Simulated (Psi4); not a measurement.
# AlNH4O2 (SMILES [NH2][Al]([OH])[OH]): a chain of runs

Wanted: a structure relaxation (singlet AlNH4O2, PBE/def2-SVPD), then the energy (doublet [AlNH4O2]+, UPBE/def2-SVPD), then a geometry optimisation (doublet [AlNH4O2]+, UPBE/def2-SVPD), then a single-point energy (doublet [AlNH4O2]−, UPBE/def2-SVPD), then a structure relaxation (doublet [AlNH4O2]−, UPBE/def2-SVPD) of AlH4NO2. 

The calculation is run with Psi4 1.11.

### 1 The system as given

AlNH4O2: 8 atoms, total charge 0, spin state singlet. As SMILES, `[NH2][Al]([OH])[OH]`. The coordinates come from a PBE0-D4/def2-TZVP relaxation. This is one conformer, not always the lowest. The run starts from this shape.

Bond lengths: N1–Al2 1.760 Å, Al2–O3 1.695 Å, Al2–O4 1.692 Å, N1–H5 1.005 Å, N1–H6 1.006 Å, O3–H7 0.954 Å, O4–H8 0.955 Å. Angles: N1–Al2–O3 123.6°, N1–Al2–O4 117.6°, O3–Al2–O4 118.8°, Al2–N1–H5 126.0°, Al2–N1–H6 123.5°, Al2–O3–H7 124.8°, Al2–O4–H8 122.2°, H5–N1–H6 110.5°.

### 2 A geometry optimisation at PBE/def2-SVPD (density fitting) (run 1)

alh4no2.xyz

```xyz
8
AlH4NO2
N     -0.453400     1.370900     0.159000
Al     0.021900    -0.314300    -0.015200
O      1.569400    -0.806100    -0.500900
O     -1.140100    -1.496100     0.324200
H      0.132800     2.170000    -0.009000
H     -1.372600     1.662000     0.447700
H      2.287000    -0.213800    -0.712700
H     -0.952800    -2.429800     0.251200
```

alh4no2.py

```python
import psi4

psi4.set_memory(1600000000)
psi4.set_num_threads(1)
psi4.set_output_file('output.dat', False)

with open('alh4no2.xyz') as f:
    atoms = ''.join(f.readlines()[2:])
geom = psi4.geometry('0 1\n' + atoms + 'symmetry c1')

psi4.set_options(dict(basis='def2-SVPD'))

result = psi4.optimize('pbe')
print(f'total energy {result:.8f} hartree = {result * 27.211386:.5f} eV')
geom.save_xyz_file('final.xyz', False)
```

The run is started by

```sh
python alh4no2.py
```

output.dat:

```text
[...]
  Running in c1 symmetry.
[...]
  Nuclear repulsion =  161.698701551251048
[...]
  Multiplicity = 1
[...]
  Nalpha       = 20
  Nbeta        = 20
[...]
    Number of basis functions: 122
[...]
   @DF-RKS iter   1:  -448.76696429126741    8.72415e-02   1.18715e-02 ADIIS/DIIS
[...]
   @DF-RKS iter   7:  -449.61650323284863   -6.99174e-12   3.49310e-09 DIIS
[...]
  @DF-RKS Final Energy:  -449.61650323284863
   => Energetics <=
    Nuclear Repulsion Energy =            159.0040699106559714
    One-Electron Energy =                -938.0753158567154060
    Two-Electron Energy =                 373.3556705438351742
    DFT Exchange-Correlation Energy =     -43.9009278306243687
    Empirical Dispersion Energy =           0.0000000000000000
    VV10 Nonlocal Energy =                  0.0000000000000000
    Total Energy =                       -449.6165032328486291
[...]
 Multipole Moments:
 ------------------------------------------------------------------------------------
     Multipole            Electronic (a.u.)      Nuclear  (a.u.)        Total (a.u.)
 ------------------------------------------------------------------------------------
 L = 1.  Multiply by 2.5417464519 to convert [e a0] to [Debye]
 Dipole X            :          0.3308927            0.0161469            0.3470396
 Dipole Y            :         -1.7506785            2.3149935            0.5643150
 Dipole Z            :         -0.1307308            0.0328466           -0.0978842
 Magnitude           :                                                    0.6696784
[...]
  -Total Gradient:
     Atom            X                  Y                   Z
    ------   -----------------  -----------------  -----------------
       1       -0.000034945885    -0.000024090275     0.000010430483
       2        0.000118679621     0.000058415340    -0.000035599371
       3        0.000046909734     0.000023400567    -0.000014245906
       4        0.000096505661    -0.000010350734    -0.000030181764
       5        0.000094990568    -0.000030468329    -0.000029962664
       6        0.000074429287    -0.000011218018    -0.000023035798
       7        0.000061372536    -0.000035046860    -0.000019394617
       8        0.000015458710     0.000009706148    -0.000004468387
[...]
```

On the terminal:

```text
Optimizer: Optimization complete!
total energy -449.61650323 hartree = -12234.68822 eV
```

Run time: 67 s. Hardware: 1 thread of Intel Xeon Platinum 8259CL at 2.50GHz (Skylake/Cascade Lake), shared host; peak memory 0.84 GiB.

Step by step:

```csv
step,energy from the first frame kept (eV),largest force (eV/Å)
0,0.0000,0.7312
1,-0.0537,0.1636
2,-0.0549,0.0549
3,-0.0550,0.0274
4,-0.0551,0.0120
5,-0.0551,0.0070
```

After the run. Bond lengths: N1–Al2 1.781 Å, Al2–O3 1.729 Å, Al2–O4 1.726 Å, N1–H5 1.018 Å, N1–H6 1.019 Å, O3–H7 0.967 Å, O4–H8 0.968 Å. Angles: N1–Al2–O3 124.2°, N1–Al2–O4 117.2°, O3–Al2–O4 118.6°, Al2–N1–H5 125.6°, Al2–N1–H6 123.7°, Al2–O3–H7 124.9°, Al2–O4–H8 122.2°, H5–N1–H6 110.7°.

### 3 The doublet cation: a single-point energy at UPBE/def2-SVPD (density fitting) (run 2)

run.py

```python
import psi4

psi4.set_memory('1600 MB')
psi4.set_num_threads(1)
psi4.core.set_output_file('alh4no2.out', False)

mol = psi4.geometry("""
1 2
N     -0.467717     1.393180     0.163810
Al     0.024228    -0.308818    -0.015828
O      1.600654    -0.818486    -0.510787
O     -1.162135    -1.513447     0.330738
H      0.125739     2.203088    -0.006201
H     -1.399674     1.684661     0.456282
H      2.332205    -0.224209    -0.726880
H     -0.973603    -2.459572     0.257129
symmetry c1
""")

psi4.set_options(dict(basis='def2-SVPD', reference='uks'))

E = psi4.energy("PBE")
print(f'total energy {E:.8f} hartree = {E * 27.211386:.5f} eV')
for k, v in sorted(psi4.core.scalar_variables().items()):
    print(f'{k:45s} {v:18.10f}')
```

The run is started by

```sh
python run.py
```

alh4no2.out:

```text
[...]
  Running in c1 symmetry.
[...]
  Nuclear repulsion =  159.004049889534258
[...]
  Multiplicity = 2
[...]
  Nalpha       = 20
  Nbeta        = 19
[...]
    Number of basis functions: 122
[...]
   @DF-UKS iter   1:  -448.66648522550685    1.31109e-01   9.91453e-03 ADIIS/DIIS
[...]
   @DF-UKS iter  34:  -449.26429953899810   -1.05085e-07   6.51094e-07 DIIS
[...]
   @S^2 Observed:                7.544084078E-01
[...]
    Orbital Energies [Eh]
    ---------------------
    Alpha Occupied:
       1A    -55.637304     2A    -18.979788     3A    -18.976296
       4A    -14.294646     5A     -4.184619     6A     -2.794144
       7A     -2.788879     8A     -2.788048     9A     -1.096793
      10A     -1.087540    11A     -1.045157    12A     -0.713568
      13A     -0.685926    14A     -0.651671    15A     -0.638415
      16A     -0.550246    17A     -0.506530    18A     -0.505934
      19A     -0.504682    20A     -0.491874
    Alpha Virtual:
      21A     -0.250715    22A     -0.206148    23A     -0.172667
      24A     -0.165197    25A     -0.141266    26A     -0.127287
[...]
  @DF-UKS Final Energy:  -449.26429953899810
   => Energetics <=
    Nuclear Repulsion Energy =            159.0040498895342580
    One-Electron Energy =                -928.3194497464423875
    Two-Electron Energy =                 363.6460358615489667
    DFT Exchange-Correlation Energy =     -43.5949355436389325
    Empirical Dispersion Energy =           0.0000000000000000
    VV10 Nonlocal Energy =                  0.0000000000000000
    Total Energy =                       -449.2642995389981024
[...]
 Multipole Moments:
 ------------------------------------------------------------------------------------
     Multipole            Electronic (a.u.)      Nuclear  (a.u.)        Total (a.u.)
 ------------------------------------------------------------------------------------
 L = 1.  Multiply by 2.5417464519 to convert [e a0] to [Debye]
 Dipole X            :         -0.0155995            0.0161476            0.0005481
 Dipole Y            :         -0.6078660            2.3149932            1.7071272
 Dipole Z            :         -0.0051179            0.0328471            0.0277292
 Magnitude           :                                                    1.7073525
[...]
```

Standard output:

```text
total energy -449.26429954 hartree = -12225.10427 eV
CURRENT ENERGY                                   -449.2642995390
CURRENT REFERENCE ENERGY                         -449.2642995390
DD SOLVATION ENERGY                                 0.0000000000
DFT FUNCTIONAL TOTAL ENERGY                      -449.2642995390
DFT TOTAL ENERGY                                 -449.2642995390
DFT VV10 ENERGY                                     0.0000000000
DFT XC ENERGY                                     -43.5949355436
GRID ELECTRONS ALPHA                               20.0000069034
GRID ELECTRONS BETA                                19.0000053456
GRID ELECTRONS TOTAL                               39.0000122489
NUCLEAR REPULSION ENERGY                          159.0040498895
ONE-ELECTRON ENERGY                              -928.3194497464
PCM POLARIZATION ENERGY                             0.0000000000
PE ENERGY                                           0.0000000000
SCF ITERATION ENERGY                             -449.2642995390
SCF ITERATIONS                                     34.0000000000
SCF TOTAL ENERGY                                 -449.2642995390
TWO-ELECTRON ENERGY                               363.6460358615
XC GRID RADIAL POINTS                              75.0000000000
XC GRID SPHERICAL POINTS                          302.0000000000
XC GRID TOTAL POINTS                           174592.0000000000
```

It took 40 s on 1 thread of Intel Xeon Platinum 8259CL at 2.50GHz (Skylake/Cascade Lake), shared host; peak memory 0.77 GiB.

### 4 The doublet cation: a structure relaxation at UPBE/def2-SVPD (density fitting) (run 3)

alh4no2.xyz

```xyz
8
AlH4NO2
N     -0.467717     1.393180     0.163810
Al     0.024228    -0.308818    -0.015828
O      1.600654    -0.818486    -0.510787
O     -1.162135    -1.513447     0.330738
H      0.125739     2.203088    -0.006201
H     -1.399674     1.684661     0.456282
H      2.332205    -0.224209    -0.726880
H     -0.973603    -2.459572     0.257129
```

job.py

```python
import psi4

psi4.set_memory(1600000000)
psi4.set_num_threads(1)
psi4.core.set_output_file('run.log', False)

with open('alh4no2.xyz') as f:
    atoms = ''.join(f.readlines()[2:])
molecule = psi4.geometry('1 2\n' + atoms + 'symmetry c1')

psi4.set_options({
    'basis': 'def2-SVPD',
    'reference': 'uks',
    'geom_maxiter': 50,
})

e, wfn = psi4.optimize('PBE', return_wfn=True)
print('E =', round(e, 9))
print(molecule.to_string(dtype='xyz', units='Angstrom'))
```

The run is started by

```sh
python job.py
```

run.log:

```text
[...]
  Running in c1 symmetry.
[...]
  Nuclear repulsion =  159.004049889534258
[...]
  Multiplicity = 2
[...]
  Nalpha       = 20
  Nbeta        = 19
[...]
    Number of basis functions: 122
[...]
   @DF-UKS iter   1:  -448.66648522550685    1.31109e-01   9.91453e-03 DIIS/ADIIS
[...]
   @DF-UKS iter   9:  -449.27402810538666   -3.06954e-12   2.57285e-09 DIIS
[...]
   @S^2 Observed:                7.539890828E-01
[...]
  @DF-UKS Final Energy:  -449.27402810538666
   => Energetics <=
    Nuclear Repulsion Energy =            158.2742628381729446
    One-Electron Energy =                -927.1005634899125880
    Two-Electron Energy =                 363.1342464834510793
    DFT Exchange-Correlation Energy =     -43.5819739370980770
    Empirical Dispersion Energy =           0.0000000000000000
    VV10 Nonlocal Energy =                  0.0000000000000000
    Total Energy =                       -449.2740281053866624
[...]
 Multipole Moments:
 ------------------------------------------------------------------------------------
     Multipole            Electronic (a.u.)      Nuclear  (a.u.)        Total (a.u.)
 ------------------------------------------------------------------------------------
 L = 1.  Multiply by 2.5417464519 to convert [e a0] to [Debye]
 Dipole X            :          0.4610253           -0.6702535           -0.2092282
 Dipole Y            :         -0.9082147            2.3349174            1.4267027
 Dipole Z            :         -0.1571215            0.2450065            0.0878850
 Magnitude           :                                                    1.4446387
[...]
  -Total Gradient:
     Atom            X                  Y                   Z
    ------   -----------------  -----------------  -----------------
       1        0.000026318054    -0.000067750105    -0.000009155457
       2        0.000078277613     0.000036885805    -0.000023535353
       3        0.000026417513     0.000009612270    -0.000007991732
       4        0.000008603170     0.000018404970    -0.000002392360
       5        0.000010755999     0.000020526995    -0.000003045599
       6        0.000023670263     0.000026839013    -0.000006870737
       7        0.000017042628     0.000024503159    -0.000004869568
       8        0.000065395240     0.000003400555    -0.000020126908
[...]
```

Run time: 5.1 min. Hardware: 1 thread of Intel Xeon Platinum 8259CL at 2.50GHz (Skylake/Cascade Lake), shared host; peak memory 0.84 GiB.

The path in brief:

```csv
step,energy from the first frame kept (eV),largest force (eV/Å)
0,0.0000,2.3214
1,-0.1194,1.3508
2,-0.2081,0.4477
3,-0.2466,0.2378
4,-0.2594,0.1556
5,-0.2628,0.0988
6,-0.2637,0.0480
7,-0.2641,0.0361
8,-0.2644,0.0388
9,-0.2645,0.0190
10,-0.2645,0.0135
11,-0.2646,0.0142
12,-0.2647,0.0155
13,-0.2647,0.0108
14,-0.2647,0.0046
```

After the run. Bond lengths: N1–Al2 1.901 Å, Al2–O3 1.670 Å, Al2–O4 1.702 Å, N1–H5 1.033 Å, N1–H6 1.035 Å, O3–H7 0.967 Å, O4–H8 0.972 Å. Angles: N1–Al2–O3 121.6°, N1–Al2–O4 99.8°, O3–Al2–O4 138.6°, Al2–N1–H5 128.2°, Al2–N1–H6 120.8°, Al2–O3–H7 145.3°, Al2–O4–H8 131.9°, H5–N1–H6 111.0°.

(Part 1 of 2 ends here.)
